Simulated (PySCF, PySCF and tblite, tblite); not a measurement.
# C7H10O3: conformers and averaged spectra, part 2 of 3

PySCF and tblite. Atoms count from 0.

### 9 Shieldings, conformer 2: WP04/pcSseg-1 in chloroform

The job: settings as JSON, then the geometry in Å.

```
{"job": {"xc": "WP04", "basis": "pcSseg-1", "solvent": "chloroform", "kind": "nmr", "pop": false}, "charge": 0, "multiplicity": 1}
C      3.525481    -0.584177     0.025931
C      2.240224     0.049576     0.467969
O      1.924953     0.286833     1.600300
O      1.466543     0.343872    -0.601197
C      0.237661     0.945386    -0.364829
C      0.032233     2.166726    -0.875825
O     -1.119207     2.856833    -0.762463
C     -2.037937     2.334856     0.179112
C     -2.176211     0.827974     0.060426
C     -0.829665     0.159113     0.323529
H      4.080269    -0.938783     0.901461
H      3.326263    -1.411508    -0.669962
H      4.127475     0.160579    -0.517528
H      0.801326     2.695361    -1.443084
H     -1.693424     2.603107     1.195978
H     -2.989994     2.849908    -0.009149
H     -2.528439     0.585925    -0.955838
H     -2.942141     0.470804     0.765062
H     -0.613156     0.090564     1.402498
H     -0.823542    -0.873375    -0.065198
```

Log:

```text
coarse grid: 17064 points
cycle   1  E = -509.0309489461  dE =  1.601e+00  |g| = 1.436e+00  |ddm| = 4.173e+00
cycle   2  E = -508.2033261037  dE =  8.276e-01  |g| = 2.504e+00  |ddm| = 2.608e+00
cycle   3  E = -509.3365622546  dE = -1.133e+00  |g| = 5.112e-01  |ddm| = 2.018e+00
cycle   4  E = -509.3858816551  dE = -4.932e-02  |g| = 1.842e-01  |ddm| = 4.510e-01
cycle   5  E = -509.3911585402  dE = -5.277e-03  |g| = 6.212e-02  |ddm| = 1.293e-01
cycle   6  E = -509.3919720438  dE = -8.135e-04  |g| = 1.240e-02  |ddm| = 4.710e-02
cycle   7  E = -509.3920019391  dE = -2.990e-05  |g| = 4.881e-03  |ddm| = 1.209e-02
cycle   8  E = -509.3920065826  dE = -4.644e-06  |g| = 1.650e-03  |ddm| = 4.652e-03
final grid: 165800 points
cycle   9  E = -509.5261673377  dE = -7.557e-05  |g| = 1.535e-02  |ddm| = 3.950e-02
cycle  10  E = -509.5260761670  dE =  9.117e-05  |g| = 2.672e-02  |ddm| = 2.692e-02
cycle  11  E = -509.5262115175  dE = -1.354e-04  |g| = 3.112e-03  |ddm| = 1.851e-02
cycle  12  E = -509.5262136328  dE = -2.115e-06  |g| = 6.762e-04  |ddm| = 2.777e-03
cycle  13  E = -509.5262137015  dE = -6.872e-08  |g| = 3.511e-04  |ddm| = 6.605e-04
cycle  14  E = -509.5262137247  dE = -2.318e-08  |g| = 9.411e-05  |ddm| = 2.556e-04
cycle  15  E = -509.5262137261  dE = -1.394e-09  |g| = 3.754e-05  |ddm| = 8.107e-05
cycle  16  E = -509.5262137264  dE = -2.633e-10  |g| = 7.271e-06  |ddm| = 2.714e-05
converged SCF energy = -509.5262137264

GIAO shielding tensors (ppm)
atom      isotropic    diamagn.    paramagn.     s11        s22        s33       span
  0 C      148.456     249.337    -100.881    128.683    138.479    178.206     49.524
  1 C       -6.217     252.404    -258.620   -108.983     34.698     55.634    164.618
  2 O     -103.385     408.670    -512.055   -366.090   -215.586    271.520    637.610
  3 O       77.257     410.083    -332.826    -75.107    134.942    171.936    247.043
  4 C       31.776     263.251    -231.476    -52.561     56.712     91.176    143.736
  5 C       27.962     253.037    -225.074    -62.408     49.148     97.146    159.554
  6 O      226.620     396.616    -169.996    172.382    208.633    298.846    126.463
  7 C      104.633     248.569    -143.935     79.509     91.730    142.661     63.151
  8 C      147.306     250.617    -103.311    140.821    147.415    153.684     12.863
  9 C      145.262     251.954    -106.691    138.558    146.534    150.695     12.136
 10 H       29.718      25.906       3.812     25.944     28.312     34.897      8.953
 11 H       29.250      30.136      -0.886     25.708     28.637     33.405      7.696
 12 H       29.177      26.213       2.964     25.841     28.126     33.563      7.722
 13 H       25.126      31.212      -6.086     22.317     25.070     27.992      5.675
 14 H       27.996      30.276      -2.280     24.123     26.914     32.950      8.828
 15 H       27.657      25.939       1.717     23.414     27.037     32.518      9.104
 16 H       29.802      31.675      -1.873     25.988     28.001     35.417      9.429
 17 H       29.910      29.688       0.222     25.731     27.875     36.125     10.393
 18 H       28.718      34.327      -5.609     23.879     28.710     33.566      9.687
 19 H       29.724      34.920      -5.197     25.264     29.104     34.803      9.539
```

Run time: 60 s. Hardware: 1 thread of Intel Xeon at 2.70GHz, shared host; peak memory 1.3 GiB.

Key values: HOMO -7.52 eV, LUMO -2.29 eV; dipole 1.80 D.

### 10 Single-point energy, conformer 2: PBE0/def2-SVPD in chloroform

The job, as its differences from that of step 9:

```diff
@@ -1,2 +1,2 @@
-{"job": {"xc": "WP04", "basis": "pcSseg-1", "solvent": "chloroform", "kind": "nmr", "pop": false}, "charge": 0, "multiplicity": 1}
+{"job": {"xc": "PBE0", "basis": "def2-SVPD", "solvent": "chloroform", "kind": "sp"}, "charge": 0, "multiplicity": 1}
 C      3.525481    -0.584177     0.025931
```

Log:

```text
coarse grid: 17064 points
cycle   1  E = -497.2853338178  dE =  1.651e+00  |g| = 9.169e-01  |ddm| = 7.466e+00
cycle   2  E = -496.9899462078  dE =  2.954e-01  |g| = 1.559e+00  |ddm| = 3.273e+00
cycle   3  E = -497.4379639710  dE = -4.480e-01  |g| = 2.327e-01  |ddm| = 2.130e+00
cycle   4  E = -497.4478343098  dE = -9.870e-03  |g| = 8.392e-02  |ddm| = 3.754e-01
cycle   5  E = -497.4490388317  dE = -1.205e-03  |g| = 2.112e-02  |ddm| = 1.115e-01
cycle   6  E = -497.4491349286  dE = -9.610e-05  |g| = 4.932e-03  |ddm| = 4.004e-02
cycle   7  E = -497.4491401092  dE = -5.181e-06  |g| = 1.295e-03  |ddm| = 1.086e-02
final grid: 165800 points
cycle   8  E = -497.5388538754  dE = -3.950e-05  |g| = 1.489e-02  |ddm| = 1.849e-01
cycle   9  E = -497.5387989360  dE =  5.494e-05  |g| = 2.277e-02  |ddm| = 4.991e-02
cycle  10  E = -497.5388970424  dE = -9.811e-05  |g| = 1.904e-03  |ddm| = 2.930e-02
cycle  11  E = -497.5388977737  dE = -7.313e-07  |g| = 4.613e-04  |ddm| = 2.807e-03
cycle  12  E = -497.5388978103  dE = -3.658e-08  |g| = 1.778e-04  |ddm| = 8.803e-04
cycle  13  E = -497.5388978167  dE = -6.394e-09  |g| = 3.194e-05  |ddm| = 3.382e-04
cycle  14  E = -497.5388978169  dE = -2.037e-10  |g| = 1.015e-05  |ddm| = 1.285e-04
converged SCF energy = -497.5388978169
```

It took 57 s on 1 thread of Intel Xeon at 2.70GHz, shared host; peak memory 1.2 GiB.

In short: HOMO -6.35 eV, LUMO -0.05 eV; dipole 1.92 D.

### 11 Shieldings, conformer 3: WP04/pcSseg-1 in chloroform

The job: settings as JSON, then the geometry in Å.

```
{"job": {"xc": "WP04", "basis": "pcSseg-1", "solvent": "chloroform", "kind": "nmr", "pop": false}, "charge": 0, "multiplicity": 1}
C      3.583404    -0.066100     0.749693
C      2.199691    -0.499074     0.369578
O      1.919588    -1.327908    -0.450744
O      1.277066     0.176573     1.093061
C     -0.060141    -0.139754     0.891161
C     -0.847051     0.781493     0.320037
O     -2.178016     0.654968     0.155212
C     -2.771754    -0.420070     0.859010
C     -1.948442    -1.690978     0.762000
C     -0.560061    -1.468354     1.354322
H      3.677569     1.024523     0.647414
H      3.769412    -0.309384     1.806305
H      4.315698    -0.574860     0.113213
H     -0.451997     1.725066    -0.062412
H     -2.889120    -0.125749     1.919759
H     -3.773771    -0.548009     0.426816
H     -1.853674    -1.971573    -0.299549
H     -2.474065    -2.511818     1.272551
H     -0.581567    -1.510071     2.458615
H      0.128834    -2.256444     1.014473
```

Log:

```text
coarse grid: 17064 points
cycle   1  E = -509.0297156478  dE =  1.604e+00  |g| = 1.437e+00  |ddm| = 4.165e+00
cycle   2  E = -508.1974906395  dE =  8.322e-01  |g| = 2.508e+00  |ddm| = 2.610e+00
cycle   3  E = -509.3353086994  dE = -1.138e+00  |g| = 5.134e-01  |ddm| = 2.026e+00
cycle   4  E = -509.3850929497  dE = -4.978e-02  |g| = 1.851e-01  |ddm| = 4.518e-01
cycle   5  E = -509.3904291144  dE = -5.336e-03  |g| = 6.255e-02  |ddm| = 1.300e-01
cycle   6  E = -509.3912541025  dE = -8.250e-04  |g| = 1.268e-02  |ddm| = 4.745e-02
cycle   7  E = -509.3912852441  dE = -3.114e-05  |g| = 5.165e-03  |ddm| = 1.249e-02
cycle   8  E = -509.3912904661  dE = -5.222e-06  |g| = 1.672e-03  |ddm| = 4.805e-03
final grid: 165800 points
cycle   9  E = -509.5258167058  dE = -6.721e-05  |g| = 1.489e-02  |ddm| = 3.920e-02
cycle  10  E = -509.5257281766  dE =  8.853e-05  |g| = 2.615e-02  |ddm| = 2.601e-02
cycle  11  E = -509.5258581971  dE = -1.300e-04  |g| = 3.208e-03  |ddm| = 1.801e-02
cycle  12  E = -509.5258603925  dE = -2.195e-06  |g| = 7.120e-04  |ddm| = 2.758e-03
cycle  13  E = -509.5258604733  dE = -8.073e-08  |g| = 3.162e-04  |ddm| = 6.508e-04
cycle  14  E = -509.5258604916  dE = -1.833e-08  |g| = 8.988e-05  |ddm| = 2.352e-04
cycle  15  E = -509.5258604929  dE = -1.302e-09  |g| = 3.735e-05  |ddm| = 8.196e-05
cycle  16  E = -509.5258604932  dE = -2.647e-10  |g| = 7.518e-06  |ddm| = 2.763e-05
converged SCF energy = -509.5258604932

GIAO shielding tensors (ppm)
atom      isotropic    diamagn.    paramagn.     s11        s22        s33       span
  0 C      148.407     249.198    -100.791    128.580    138.206    178.434     49.854
  1 C       -6.763     253.188    -259.951   -110.475     35.208     54.978    165.452
  2 O     -106.320     409.920    -516.240   -374.674   -217.222    272.935    647.609
  3 O       82.257     409.958    -327.702    -71.613    134.767    183.617    255.230
  4 C       31.803     264.677    -232.873    -52.345     59.737     88.018    140.363
  5 C       27.095     257.011    -229.916    -65.173     48.948     97.510    162.683
  6 O      225.403     400.920    -175.517    169.990    210.829    295.389    125.399
  7 C      104.613     245.545    -140.932     79.158     92.131    142.551     63.393
  8 C      147.408     251.846    -104.438    141.119    147.315    153.789     12.671
  9 C      146.833     250.891    -104.058    141.623    147.617    151.260      9.637
 10 H       29.235      29.277      -0.042     25.671     28.513     33.521      7.850
 11 H       29.181      26.571       2.611     25.887     28.291     33.366      7.479
 12 H       29.726      25.853       3.873     25.921     28.331     34.925      9.004
 13 H       25.162      34.808      -9.646     22.395     24.984     28.106      5.712
 14 H       28.035      28.481      -0.446     23.823     27.107     33.175      9.352
 15 H       27.638      26.887       0.752     23.434     27.008     32.473      9.039
 16 H       29.637      33.295      -3.658     25.805     28.286     34.821      9.016
 17 H       29.956      26.529       3.428     25.716     27.889     36.265     10.549
 18 H       29.499      29.622      -0.123     25.560     27.690     35.247      9.687
 19 H       29.097      32.874      -3.777     24.599     28.853     33.840      9.241
```

Wall time 61 s (1 thread of Intel Xeon at 2.70GHz, shared host); peak memory 1.3 GiB.

This run: HOMO -7.52 eV, LUMO -2.30 eV; dipole 2.43 D.

### 12 Single-point energy, conformer 3: PBE0/def2-SVPD in chloroform

The job, as its differences from that of step 11:

```diff
@@ -1,2 +1,2 @@
-{"job": {"xc": "WP04", "basis": "pcSseg-1", "solvent": "chloroform", "kind": "nmr", "pop": false}, "charge": 0, "multiplicity": 1}
+{"job": {"xc": "PBE0", "basis": "def2-SVPD", "solvent": "chloroform", "kind": "sp"}, "charge": 0, "multiplicity": 1}
 C      3.583404    -0.066100     0.749693
```

Log:

```text
coarse grid: 17064 points
cycle   1  E = -497.2845546008  dE =  1.653e+00  |g| = 9.175e-01  |ddm| = 7.470e+00
cycle   2  E = -496.9868876341  dE =  2.977e-01  |g| = 1.563e+00  |ddm| = 3.325e+00
cycle   3  E = -497.4373867311  dE = -4.505e-01  |g| = 2.338e-01  |ddm| = 2.187e+00
cycle   4  E = -497.4473499350  dE = -9.963e-03  |g| = 8.434e-02  |ddm| = 3.700e-01
cycle   5  E = -497.4485664817  dE = -1.217e-03  |g| = 2.131e-02  |ddm| = 1.131e-01
cycle   6  E = -497.4486641228  dE = -9.764e-05  |g| = 5.020e-03  |ddm| = 4.022e-02
cycle   7  E = -497.4486694533  dE = -5.330e-06  |g| = 1.396e-03  |ddm| = 1.108e-02
final grid: 165800 points
cycle   8  E = -497.5385390671  dE = -3.609e-05  |g| = 1.477e-02  |ddm| = 2.139e-01
cycle   9  E = -497.5384833801  dE =  5.569e-05  |g| = 2.278e-02  |ddm| = 4.916e-02
cycle  10  E = -497.5385810741  dE = -9.769e-05  |g| = 1.969e-03  |ddm| = 2.920e-02
cycle  11  E = -497.5385818406  dE = -7.666e-07  |g| = 4.583e-04  |ddm| = 2.810e-03
cycle  12  E = -497.5385818772  dE = -3.658e-08  |g| = 1.651e-04  |ddm| = 8.484e-04
cycle  13  E = -497.5385818828  dE = -5.636e-09  |g| = 2.842e-05  |ddm| = 3.541e-04
cycle  14  E = -497.5385818830  dE = -1.712e-10  |g| = 7.113e-06  |ddm| = 1.150e-04
converged SCF energy = -497.5385818830
```

Wall time 54 s (1 thread of Intel Xeon at 2.70GHz, shared host); peak memory 1.2 GiB.

Key values: HOMO -6.35 eV, LUMO -0.05 eV; dipole 2.46 D.

### 13 Couplings, conformer 1: B3LYP/pcSseg-1+pcJ-1

The job: settings as JSON, then the geometry in Å.

```
{"job": {"xc": "B3LYP", "basis": {"default": "pcSseg-1", "H": "pcJ-1"}, "nuclei": ["H", "F", "P", "Si", "B"], "kind": "j"}, "charge": 0, "multiplicity": 1}
C      3.608560    -0.416850     0.786702
C      2.407210     0.011782    -0.005019
O      2.398696     0.875853    -0.839580
O      1.332768    -0.706685     0.365586
C      0.063819    -0.584155    -0.172458
C     -0.330958     0.331628    -1.076022
O     -1.583595     0.375917    -1.585368
C     -2.388868    -0.759153    -1.356138
C     -2.306468    -1.223105     0.084985
C     -0.867267    -1.595022     0.417606
H      4.491489     0.123494     0.428350
H      3.445872    -0.199165     1.853362
H      3.759805    -1.501711     0.694921
H      0.320190     1.108645    -1.467882
H     -3.411077    -0.469944    -1.637050
H     -2.063316    -1.573069    -2.033174
H     -2.986923    -2.072205     0.248249
H     -2.644358    -0.402151     0.738423
H     -0.709339    -1.625167     1.508277
H     -0.619377    -2.605418     0.045020
```

Log:

```text
coarse grid: 17064 points
cycle   1  E = -498.0672134024  dE =  1.687e+00  |g| = 1.076e+00  |ddm| = 3.730e+00
cycle   2  E = -497.5368117805  dE =  5.304e-01  |g| = 1.990e+00  |ddm| = 2.277e+00
cycle   3  E = -498.2512541635  dE = -7.144e-01  |g| = 3.844e-01  |ddm| = 1.740e+00
cycle   4  E = -498.2783977728  dE = -2.714e-02  |g| = 1.237e-01  |ddm| = 3.500e-01
cycle   5  E = -498.2807933270  dE = -2.396e-03  |g| = 3.810e-02  |ddm| = 8.981e-02
cycle   6  E = -498.2811018830  dE = -3.086e-04  |g| = 9.515e-03  |ddm| = 3.122e-02
cycle   7  E = -498.2811187027  dE = -1.682e-05  |g| = 4.350e-03  |ddm| = 1.065e-02
cycle   8  E = -498.2811225823  dE = -3.880e-06  |g| = 8.181e-04  |ddm| = 3.995e-03
final grid: 165800 points
cycle   9  E = -498.3924921184  dE = -5.762e-05  |g| = 8.599e-03  |ddm| = 3.050e-02
cycle  10  E = -498.3924695235  dE =  2.259e-05  |g| = 1.380e-02  |ddm| = 1.510e-02
cycle  11  E = -498.3925064212  dE = -3.690e-05  |g| = 2.111e-03  |ddm| = 1.029e-02
cycle  12  E = -498.3925072964  dE = -8.752e-07  |g| = 4.923e-04  |ddm| = 1.896e-03
cycle  13  E = -498.3925073327  dE = -3.632e-08  |g| = 2.388e-04  |ddm| = 4.994e-04
cycle  14  E = -498.3925073433  dE = -1.060e-08  |g| = 4.811e-05  |ddm| = 1.841e-04
cycle  15  E = -498.3925073437  dE = -3.884e-10  |g| = 2.116e-05  |ddm| = 5.650e-05
converged SCF energy = -498.3925073437

Indirect spin-spin couplings (Hz)
  i      j    bonds     total        FC       PSO       DSO        SD
 10 H   11 H    2    -14.069   -13.932     2.439    -2.575         -
 10 H   12 H    2    -12.595   -12.443     2.476    -2.629         -
 11 H   12 H    2    -19.879   -19.837     2.252    -2.293         -
 11 H   13 H    6     -0.385    -0.227     0.600    -0.758         -
 11 H   19 H    6     -0.256    -0.174     0.358    -0.439         -
 12 H   13 H    6     -0.344    -0.161     0.728    -0.911         -
 13 H   14 H    4     -0.617    -0.353     1.641    -1.905         -
 13 H   15 H    4     -0.796    -0.539     1.146    -1.403         -
 13 H   16 H    5      0.413     0.720     1.495    -1.802         -
 13 H   18 H    4     -1.850    -1.571     1.348    -1.627         -
 13 H   19 H    4     -3.117    -2.830     1.325    -1.613         -
 14 H   15 H    2    -12.428   -12.322     1.772    -1.878         -
 14 H   16 H    3      2.460     2.525     0.222    -0.287         -
 14 H   17 H    3      4.243     4.291     0.146    -0.194         -
 14 H   18 H    4      1.692     1.921     1.465    -1.694         -
 14 H   19 H    4     -0.745    -0.505     1.217    -1.457         -
 15 H   16 H    3      2.125     2.161     0.195    -0.231         -
 15 H   17 H    3     13.779    14.181     2.253    -2.655         -
 15 H   18 H    4      0.502     0.714     1.357    -1.569         -
 15 H   19 H    4      0.516     0.364    -1.040     1.193         -
 16 H   17 H    2    -15.012   -15.005     1.908    -1.915         -
 16 H   18 H    3      1.172     1.309     0.568    -0.705         -
 16 H   19 H    3      7.909     7.880    -0.154     0.183         -
 17 H   18 H    3      6.904     6.869    -0.316     0.351         -
 17 H   19 H    3     13.252    13.584     2.130    -2.461         -
 18 H   19 H    2    -18.630   -18.714     1.663    -1.579         -
```

Wall time 94 s (1 thread of Intel Xeon at 2.70GHz, shared host); peak memory 1.3 GiB.

In short: HOMO -5.87 eV, LUMO -0.25 eV; dipole 3.28 D.

### 14 Couplings, conformer 2: B3LYP/pcSseg-1+pcJ-1

The job: settings as JSON, then the geometry in Å.

```
{"job": {"xc": "B3LYP", "basis": {"default": "pcSseg-1", "H": "pcJ-1"}, "nuclei": ["H", "F", "P", "Si", "B"], "kind": "j"}, "charge": 0, "multiplicity": 1}
C      3.525481    -0.584177     0.025931
C      2.240224     0.049576     0.467969
O      1.924953     0.286833     1.600300
O      1.466543     0.343872    -0.601197
C      0.237661     0.945386    -0.364829
C      0.032233     2.166726    -0.875825
O     -1.119207     2.856833    -0.762463
C     -2.037937     2.334856     0.179112
C     -2.176211     0.827974     0.060426
C     -0.829665     0.159113     0.323529
H      4.080269    -0.938783     0.901461
H      3.326263    -1.411508    -0.669962
H      4.127475     0.160579    -0.517528
H      0.801326     2.695361    -1.443084
H     -1.693424     2.603107     1.195978
H     -2.989994     2.849908    -0.009149
H     -2.528439     0.585925    -0.955838
H     -2.942141     0.470804     0.765062
H     -0.613156     0.090564     1.402498
H     -0.823542    -0.873375    -0.065198
```

Log:

```text
coarse grid: 17064 points
cycle   1  E = -498.0694903665  dE =  1.679e+00  |g| = 1.077e+00  |ddm| = 3.752e+00
cycle   2  E = -497.5578581794  dE =  5.116e-01  |g| = 1.975e+00  |ddm| = 2.246e+00
cycle   3  E = -498.2540895425  dE = -6.962e-01  |g| = 3.782e-01  |ddm| = 1.705e+00
cycle   4  E = -498.2804497586  dE = -2.636e-02  |g| = 1.210e-01  |ddm| = 3.437e-01
cycle   5  E = -498.2827151676  dE = -2.265e-03  |g| = 3.521e-02  |ddm| = 8.077e-02
cycle   6  E = -498.2829789966  dE = -2.638e-04  |g| = 8.233e-03  |ddm| = 2.762e-02
cycle   7  E = -498.2829921163  dE = -1.312e-05  |g| = 2.957e-03  |ddm| = 8.248e-03
cycle   8  E = -498.2829938013  dE = -1.685e-06  |g| = 8.959e-04  |ddm| = 3.151e-03
final grid: 165800 points
cycle   9  E = -498.3942618140  dE = -5.813e-05  |g| = 9.027e-03  |ddm| = 2.941e-02
cycle  10  E = -498.3942368196  dE =  2.499e-05  |g| = 1.450e-02  |ddm| = 1.619e-02
cycle  11  E = -498.3942776574  dE = -4.084e-05  |g| = 1.933e-03  |ddm| = 1.122e-02
cycle  12  E = -498.3942784394  dE = -7.820e-07  |g| = 4.585e-04  |ddm| = 1.945e-03
cycle  13  E = -498.3942784704  dE = -3.093e-08  |g| = 2.493e-04  |ddm| = 5.010e-04
cycle  14  E = -498.3942784818  dE = -1.141e-08  |g| = 6.321e-05  |ddm| = 1.948e-04
cycle  15  E = -498.3942784824  dE = -6.398e-10  |g| = 2.442e-05  |ddm| = 6.208e-05
converged SCF energy = -498.3942784824

Indirect spin-spin couplings (Hz)
  i      j    bonds     total        FC       PSO       DSO        SD
 10 H   11 H    2    -11.963   -11.806     2.497    -2.655         -
 10 H   12 H    2    -14.547   -14.416     2.434    -2.565         -
 11 H   12 H    2    -19.920   -19.870     2.240    -2.289         -
 11 H   18 H    6     -0.184    -0.074     0.391    -0.501         -
 12 H   18 H    6     -0.225    -0.053     0.784    -0.957         -
 12 H   19 H    6     -0.201    -0.062     0.680    -0.820         -
 13 H   14 H    4     -0.813    -0.526     1.226    -1.513         -
 13 H   15 H    4     -0.524    -0.233     1.710    -2.002         -
 13 H   17 H    5      0.226     0.547     1.545    -1.866         -
 13 H   18 H    4     -3.324    -3.029     1.362    -1.656         -
 13 H   19 H    4     -1.634    -1.355     1.374    -1.653         -
 14 H   15 H    2    -12.422   -12.312     1.779    -1.889         -
 14 H   16 H    3     13.868    14.268     2.236    -2.637         -
 14 H   17 H    3      2.174     2.205     0.169    -0.200         -
 14 H   18 H    4      0.521     0.345    -1.131     1.306         -
 14 H   19 H    4      0.466     0.672     1.327    -1.533         -
 15 H   16 H    3      4.247     4.297     0.134    -0.184         -
 15 H   17 H    3      2.462     2.521     0.192    -0.251         -
 15 H   18 H    4     -0.777    -0.552     1.160    -1.385         -
 15 H   19 H    4      1.537     1.761     1.439    -1.663         -
 16 H   17 H    2    -15.023   -15.019     1.892    -1.896         -
 16 H   18 H    3     13.261    13.566     2.070    -2.376         -
 16 H   19 H    3      6.791     6.755    -0.361     0.398         -
 17 H   18 H    3      7.959     7.908    -0.221     0.273         -
 17 H   19 H    3      1.178     1.312     0.528    -0.663         -
 18 H   19 H    2    -18.826   -18.937     1.550    -1.439         -
```

Wall time 99 s (1 thread of Intel Xeon at 2.70GHz, shared host); peak memory 1.3 GiB.

This run: HOMO -6.04 eV, LUMO -0.12 eV; dipole 1.44 D.

(Continued in part 3 of 3.)
